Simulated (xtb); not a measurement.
# CH9BNSi− (SMILES [BH3-]N(C)[SiH3]): GFN1-xTB, part 2 of 2

xtb 6.7.1 later snapshot. Earlier steps stand in the parts before.

## Step 3: Doublet neutral CH9BNSi

input.inp

```
$cube
   step=0.4
$write
   density=true
   spin density=true
$end
```

struc.xyz

```xyz
13
CH9BNSi
B      0.11184000     1.33615000    -0.81354000
N     -0.15089000     0.07953000     0.08755000
C      0.47256000     0.18402000     1.37241000
Si    -0.59116000    -1.40635000    -0.55333000
H     -0.46479000     1.19940000    -1.87322000
H     -0.29988000     2.32437000    -0.22415000
H      1.31837000     1.44435000    -1.00679000
H      0.22927000    -0.66709000     2.02255000
H      1.57014000     0.24543000     1.29506000
H      0.13848000     1.10618000     1.86410000
H     -1.77862000    -1.30683000    -1.42089000
H     -0.94282000    -2.30733000     0.58456000
H      0.38748000    -2.23183000    -1.33432000
```

Launch:

```console
xtb struc.xyz -u 1 --sp --gfn 1 -I input.inp > xtb.out
```

Log:

```text
* xtb version 6.7.1
   ID    Z sym.   atoms
    1    5 B      1
    2    7 N      2
    3    6 C      3
    4   14 Si     4
    5    1 H      5-13

           -------------------------------------------------
          |                Calculation Setup                |
           -------------------------------------------------

          program call               : xtb struc.xyz -u 1 --sp --gfn 1 -I input.inp
          coordinate file            : struc.xyz
          omp threads                :                     1

           -------------------------------------------------
          |                 G F N 1 - x T B                 |
           -------------------------------------------------

      * Hamiltonian:
        H0-scaling (s, p, d)           1.850000    2.250000    2.000000
        zeta-weighting                 0.000000
      * Dispersion:
        s8                             2.400000
        a1                             0.630000
        a2                             5.000000
        s9                             0.000000
      * Repulsion:
        kExp                           1.500000
        rExp                           1.000000
      * Coulomb:
        alpha                          2.000000
        third order                    atomic
        anisotropic                    false
      * Halogen bond correction:
        rad-scale                      1.300000
        damping                        0.440000

          ...................................................
          :                      SETUP                      :
          :.................................................:
          :  # basis functions                  40          :
          :  # atomic orbitals                  39          :
          :  # shells                           27          :
          :  # electrons                        25          :
          :  # halogen bonds                     0          :
          :  max. iterations                   250          :
          :  Hamiltonian                  GFN1-xTB          :
          :  restarted?                      false          :
          :  GBSA solvation                  false          :
          :  PC potential                    false          :
          :  electronic temp.          300.0000000     K    :
          :  accuracy                    1.0000000          :
          :  -> integral cutoff          0.2500000E+02      :
          :  -> integral neglect         0.1000000E-07      :
          :  -> SCF convergence          0.1000000E-05 Eh   :
          :  -> wf. convergence          0.2000000E-04 e    :
          :  Broyden damping             0.4000000          :
          :  net charge                          0          :
          :  unpaired electrons                  1          :
          ...................................................

 iter      E             dE          RMSdq      gap      omega  full diag
   1    -13.3848328 -0.133848E+02  0.714E+00    5.17       0.0  T
   2    -13.4545396 -0.697069E-01  0.451E+00    5.61       1.0  T
   3    -13.4493935  0.514616E-02  0.236E+00    5.63       1.0  T
   4    -13.4821925 -0.327990E-01  0.446E-01    5.72       1.0  T
   5    -13.4831240 -0.931487E-03  0.106E-01    5.74       1.0  T
   6    -13.4832408 -0.116839E-03  0.174E-02    5.73       1.6  T
   7    -13.4832428 -0.196844E-05  0.498E-03    5.73       5.6  T
   8    -13.4832429 -0.102354E-06  0.100E-03    5.73      27.7  T
   9    -13.4832429 -0.285664E-08  0.132E-04    5.73     210.4  T
  10    -13.4832429 -0.235136E-10  0.125E-04    5.73     221.1  T

   *** convergence criteria satisfied after 10 iterations ***

         #    Occupation            Energy/Eh            Energy/eV
      -------------------------------------------------------------
         1        2.0000           -0.7624534             -20.7474
       ...           ...                  ...                  ...
         7        2.0000           -0.5170427             -14.0694
         8        2.0000           -0.4692536             -12.7690
         9        2.0000           -0.4644318             -12.6378
        10        2.0000           -0.4570521             -12.4370
        11        2.0000           -0.4500934             -12.2477
        12        2.0000           -0.4236951             -11.5293
        13        1.0000           -0.4044572             -11.0058 (HOMO)
        14                         -0.1939251              -5.2770 (LUMO)
        15                         -0.1713908              -4.6638
        16                         -0.1494127              -4.0657
        17                         -0.1367611              -3.7215
        18                         -0.0921442              -2.5074
       ...                                ...                  ...
        39                          1.3805633              37.5670
      -------------------------------------------------------------
                  HL-Gap            0.2105321 Eh            5.7289 eV
             Fermi-level           -0.3566337 Eh           -9.7045 eV

 SCC (total)                   0 d,  0 h,  0 min,  0.008 sec
 SCC setup                      ...        0 min,  0.000 sec (  0.889%)
 Dispersion                     ...        0 min,  0.000 sec (  0.426%)
 classical contributions        ...        0 min,  0.000 sec (  0.104%)
 integral evaluation            ...        0 min,  0.002 sec ( 20.808%)
 iterations                     ...        0 min,  0.002 sec ( 31.374%)
 molecular gradient             ...        0 min,  0.003 sec ( 44.042%)
 printout                       ...        0 min,  0.000 sec (  2.220%)

         :::::::::::::::::::::::::::::::::::::::::::::::::::::
         ::                     SUMMARY                     ::
         :::::::::::::::::::::::::::::::::::::::::::::::::::::
         :: total energy             -13.350591623059 Eh    ::
         :: gradient norm              0.087474309598 Eh/a0 ::
         :: HOMO-LUMO gap              5.728869996367 eV    ::
         ::.................................................::
         :: SCC energy               -13.483242867640 Eh    ::
         :: -> electrostatic           0.012470512457 Eh    ::
         :: repulsion energy           0.136868494443 Eh    ::
         :: dispersion energy         -0.004217249862 Eh    ::
         :: halogen bond corr.         0.000000000000 Eh    ::
         :: add. restraining           0.000000000000 Eh    ::
         :: total charge              -0.000000000000 e     ::
         :::::::::::::::::::::::::::::::::::::::::::::::::::::

           -------------------------------------------------
          |                Property Printout                |
           -------------------------------------------------

    * Orbital Energies and Occupations

         #    Occupation            Energy/Eh            Energy/eV
      -------------------------------------------------------------
         1        2.0000           -0.7624534             -20.7474
         2        2.0000           -0.6480784             -17.6351
         3        2.0000           -0.6141467             -16.7118
         4        2.0000           -0.5700895             -15.5129
         5        2.0000           -0.5547820             -15.0964
         6        2.0000           -0.5375213             -14.6267
         7        2.0000           -0.5170427             -14.0694
         8        2.0000           -0.4692536             -12.7690
         9        2.0000           -0.4644318             -12.6378
        10        2.0000           -0.4570521             -12.4370
        11        2.0000           -0.4500934             -12.2477
        12        2.0000           -0.4236951             -11.5293
        13        1.0000           -0.4044572             -11.0058 (HOMO)
        14                         -0.1939251              -5.2770 (LUMO)
        15                         -0.1713908              -4.6638
        16                         -0.1494127              -4.0657
        17                         -0.1367611              -3.7215
        18                         -0.0921442              -2.5074
        19                         -0.0848132              -2.3079
        20                         -0.0621900              -1.6923
        21                         -0.0579699              -1.5774
        22                         -0.0558893              -1.5208
        23                         -0.0493430              -1.3427
        24                         -0.0374227              -1.0183
       ...                                ...                  ...
        39                          1.3805633              37.5670
      -------------------------------------------------------------
                  HL-Gap            0.2105321 Eh            5.7289 eV
             Fermi-level           -0.3566337 Eh           -9.7045 eV

  Mulliken/CM5 charges         n(s)   n(p)   n(d)
     1      0.12006 -0.17081   0.860  2.020  0.000
     2     -0.23021 -0.40820   1.512  3.719  0.000
     3      0.06626 -0.00570   0.983  2.951  0.000
     4      0.31307  0.11081   1.223  1.812  0.652
     5     -0.10989 -0.00459   1.110  0.000  0.000
     6     -0.04209  0.06017   1.042  0.000  0.000
     7     -0.02600  0.07518   1.026  0.000  0.000
     8      0.03281  0.09514   0.967  0.000  0.000
     9      0.04394  0.10528   0.956  0.000  0.000
    10      0.04187  0.10502   0.958  0.000  0.000
    11     -0.06112  0.02464   1.061  0.000  0.000
    12     -0.08531 -0.00294   1.085  0.000  0.000
    13     -0.06341  0.01600   1.063  0.000  0.000

Wiberg/Mayer (AO) data.
largest (>0.10) Wiberg bond orders for each atom

 ---------------------------------------------------------------------------
     #   Z sym  total        # sym  WBO       # sym  WBO       # sym  WBO
 ---------------------------------------------------------------------------
     1   5      3.583 --     5      0.934     2      0.910     6      0.810
                             7      0.780     4      0.102
     2   7      3.348 --     4      1.199     3      0.983     1      0.910
                             7      0.104
     3   6      3.971 --     2      0.983     8      0.976    10      0.968
                             9      0.961
     4  14      4.246 --     2      1.199    11      0.937    12      0.935
                            13      0.921     1      0.102
     5   1      0.990 --     1      0.934
     6   1      0.985 --     1      0.810
     7   1      0.977 --     1      0.780     2      0.104
     8   1      1.009 --     3      0.976
     9   1      1.009 --     3      0.961
    10   1      1.014 --     3      0.968
    11   1      0.991 --     4      0.937
    12   1      0.987 --     4      0.935
    13   1      0.991 --     4      0.921
 ---------------------------------------------------------------------------

Topologies differ in total number of bonds
Writing topology from bond orders to xtbtopo.mol

 dipole moment from electron density (au)
     X       Y       Z
   0.5810  -0.1362   0.9723  total (Debye):    2.900

 cube_pthr     :   0.050
 cube_step     :   0.400
 cube_boundoffset     :   3.000
 non-zero P (%):   3.171   nmat:      26
 Grid Boundaries (x y z) :
   5.9671345773115387        7.3924227122840129        6.8220655733510718
  -6.3611046797724082       -7.3602217791204803       -6.5398727711615017
 Total # of points       38998
 writing spindensity.cub
 N    (numint) :  0.528
cpu  time for cube

 cube_pthr     :   0.050
 cube_step     :   0.400
 cube_boundoffset     :   3.000
 non-zero P (%):  20.122   nmat:     165
 Grid Boundaries (x y z) :
   5.9671345773115387        7.3924227122840129        6.8220655733510718
  -6.3611046797724082       -7.3602217791204803       -6.5398727711615017
 Total # of points       38998
 writing density.cub
 N    (numint) : 14.546
cpu  time for cube

           -------------------------------------------------
          | TOTAL ENERGY              -13.350591623059 Eh   |
          | GRADIENT NORM               0.087474309598 Eh/α |
          | HOMO-LUMO GAP               5.728869996367 eV   |
           -------------------------------------------------

------------------------------------------------------------------------
------------------------------------------------------------------------
 total:
 * wall-time:     0 d,  0 h,  0 min,  0.637 sec
 *  cpu-time:     0 d,  0 h,  0 min,  0.637 sec
 * ratio c/w:     1.000 speedup
 SCF:
 * wall-time:     0 d,  0 h,  0 min,  0.008 sec
 *  cpu-time:     0 d,  0 h,  0 min,  0.007 sec
 * ratio c/w:     0.974 speedup
```

Standard error:

```text
normal termination of xtb
```

Wall time 0.65 s (1 thread of Arm Neoverse V2, shared host).

Atomic charges (e):

```
atom  Mulliken
  B1    +0.120
  N2    -0.230
  C3    +0.066
 Si4    +0.313
  H5    -0.110
  H6    -0.042
  H7    -0.026
  H8    +0.033
  H9    +0.044
 H10    +0.042
 H11    -0.061
 H12    -0.085
 H13    -0.063
```

## Step 4: Results

This closing draws on all 2 parts.

Level: GFN1-xTB.

| quantity | value |
| --- | --- |
| singlet CH9BNSi−: total energy | -13.64166 Eh |
| singlet CH9BNSi−: HOMO energy | -4.84 eV |
| singlet CH9BNSi−: LUMO energy | -0.01 eV |
| singlet CH9BNSi−: HOMO–LUMO gap | 4.83 eV |
| singlet CH9BNSi−: dispersion energy | -11.07 kJ/mol |
| doublet neutral CH9BNSi: total energy | -13.35059 Eh |
| doublet neutral CH9BNSi: dipole moment | 2.90 D |
| doublet neutral CH9BNSi: HOMO energy (partly filled) | -11.01 eV |
| doublet neutral CH9BNSi: LUMO energy | -5.28 eV |
| doublet neutral CH9BNSi: dispersion energy | -11.07 kJ/mol |
| vertical detachment energy (to the doublet neutral) | 7.920 eV |

What this shows: Removing an electron at fixed nuclei costs 7.92 eV (183 kcal/mol). No empirical shift is applied, and without it xTB methods put this difference several eV too high. Mulliken charges (doublet neutral CH9BNSi) run from -0.23 on N2 to +0.31 on Si4.
